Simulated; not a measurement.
# GaH8NO (built from SMILES N.O.[GaH3]): search for a transition state

Aim: find the saddle point of a ligand exchange through a proton shuttle that is to form Ga1–O6, H5–N8, H2–H7 and break Ga1–H2, H5–O6, H7–N8, prove it by its vibrations, and relax downhill on both sides to see what it joins.

Method: PBE0-D4, def2-SVP first, then def2-TZVP; program: unnamed code, Gaussian basis.

190 further runs of the same task are left out: 190 set aside as unsound or not needed.

## Step 1: Where the work starts

The guess: 11 atoms, charge 0, spin multiplicity 1.

Atoms are counted from 1 here; the program's logs count them from 0.

Bond lengths: Ga1–H2 1.795 Å, Ga1–H3 1.547 Å, Ga1–H4 1.551 Å, Ga1–O6 1.801 Å, H5–N8 1.028 Å, O6–H9 0.954 Å, H7–N8 1.303 Å, N8–H10 1.013 Å, N8–H11 1.013 Å. Angles: H2–Ga1–H3 107.8°, H2–Ga1–H4 104.3°, H2–Ga1–O6 95.9°, H3–Ga1–H4 118.6°, H3–Ga1–O6 114.4°, H4–Ga1–O6 112.5°, Ga1–O6–H9 122.9°, H5–N8–H7 95.8°, H5–N8–H10 111.5°, H5–N8–H11 111.2°, H7–N8–H10 113.2°, H7–N8–H11 112.5°, H10–N8–H11 111.7°.

Geometry (Å):

```mol
GaH8NO
  3D, bonds by distance, orders not assigned

 11  9  0  0  0  0  0  0  0  0999 V2000
   -1.5200    0.3920   -0.5010 Ga  0  0
   -0.0775   -0.0834   -1.4583 H   0  0
   -2.7027   -0.4972   -0.9540 H   0  0
   -1.6252    1.9265   -0.7015 H   0  0
    1.0405   -0.2701    0.9336 H   0  0
   -0.8311   -0.0486    1.1036 O   0  0
    0.8179   -0.2114   -0.7901 H   0  0
    1.7069   -0.3360    0.1541 N   0  0
   -1.3528   -0.0719    1.9022 H   0  0
    2.1779   -1.2329    0.1424 H   0  0
    2.3661    0.4330    0.1690 H   0  0
  1  2  8  0
  1  3  8  0
  1  4  8  0
  1  6  8  0
  5  8  8  0
  6  9  8  0
  7  8  8  0
  8 10  8  0
  8 11  8  0
M  END
```

Distances that are to change: Ga1–O6 1.80 Å, H5–N8 1.03 Å, H2–H7 1.12 Å, Ga1–H2 1.80 Å, H5–O6 1.89 Å, H7–N8 1.30 Å.

## Step 2: Relaxing the guess with the reacting distances held

The input, hold/in.yaml:

```yaml
crystal:
  periodic: [false, false, false]
  atoms:
    - {symbol: Ga, position_ang: [-1.520000, 0.392000, -0.501000]}
    - {symbol: H, position_ang: [-0.077500, -0.083400, -1.458300]}
    - {symbol: H, position_ang: [-2.702700, -0.497200, -0.954000]}
    - {symbol: H, position_ang: [-1.625200, 1.926500, -0.701500]}
    - {symbol: H, position_ang: [1.040500, -0.270100, 0.933600]}
    - {symbol: O, position_ang: [-0.831100, -0.048600, 1.103600]}
    - {symbol: H, position_ang: [0.817900, -0.211400, -0.790100]}
    - {symbol: N, position_ang: [1.706900, -0.336000, 0.154100]}
    - {symbol: H, position_ang: [-1.352800, -0.071900, 1.902200]}
    - {symbol: H, position_ang: [2.177900, -1.232900, 0.142400]}
    - {symbol: H, position_ang: [2.366100, 0.433000, 0.169000]}
basis:
  gaussian: {orbitals: def2-SVP}
hamiltonian: {xc: pbe0, dispersion: d4}
relax: {f_tol: 0.04, max_steps: 150, escape_saddle: false, constraints: [{distance: [0, 5]}, {distance: [4, 7]}, {distance: [1, 6]}, {distance: [0, 1]}, {distance: [4, 5]}, {distance: [6, 7]}]}
```

The run is started by

```console
$ dft run in.yaml --threads 4 --pin off --events-out ev --progress --plain --max-ram 9574MiB
```

The runs that follow: A starting Hessian; Saddle search in the small basis; Saddle search in triple zeta; Vibrations at the point found; Relaxing after a step of 0.30 Å one way along the mode; Relaxing after a step of 0.30 Å the other way along the mode.

**Question.** What will these runs give? Wanted: imaginary mode; barrier from the start side; barrier from the end side; energy of the step; pairs that change; zero-point energy at the saddle.

The runs gave:

| quantity | value |
| --- | --- |
| imaginary mode | 707i cm⁻¹ |
| barrier from the start side | 16.1 kcal/mol |
| barrier from the end side | 4.9 kcal/mol |
| energy of the step | +11.2 kcal/mol |
| pairs that change | Ga1–O6 tightened, H2–H7 formed, H5–N8 formed, Ga1–H2 broken, H5–O6 broken, H7–N8 broken |
| zero-point energy at the saddle | 2.161 eV |

In words: One imaginary mode, 707i cm⁻¹, makes this a first-order saddle. The two relaxations end on the structures that were planned. At PBE0-D4/def2-TZVP the electronic barrier is 16.1 kcal/mol, about 27 kT at 298 K, and the step runs 11.2 kcal/mol uphill. A step off the saddle overshot and began above it in energy, so the link to its end is likely but not proven.

Time and hardware: 198 of the runs behind this (inputs of 2 to 11 atoms) took 0.1 s to 1.8 min of wall time each (median 0.8 s), on 4 threads of Arm Neoverse V2. Among them: PBE0-D4/def2-TZVPP (9 runs, 2 to 11 atoms), 0.1 to 2.3 s each; PBE0-D4/def2-TZVP relaxation (6 runs, 2 to 5 atoms), 0.15 to 3.8 s each; PBE0-D4/def2-SVP (5 runs, 11 atoms), 1 to 57 s each; PBE0-D4/def2-TZVP vibrational analysis (9 runs, 2 to 11 atoms), 0.2 to 97 s each; PBE0-D4/def2-TZVP (2 runs, 11 atoms), 43 to 69 s each. This isn't a like-for-like benchmark. The hosts were shared, so the times are rough. The program was a development build.
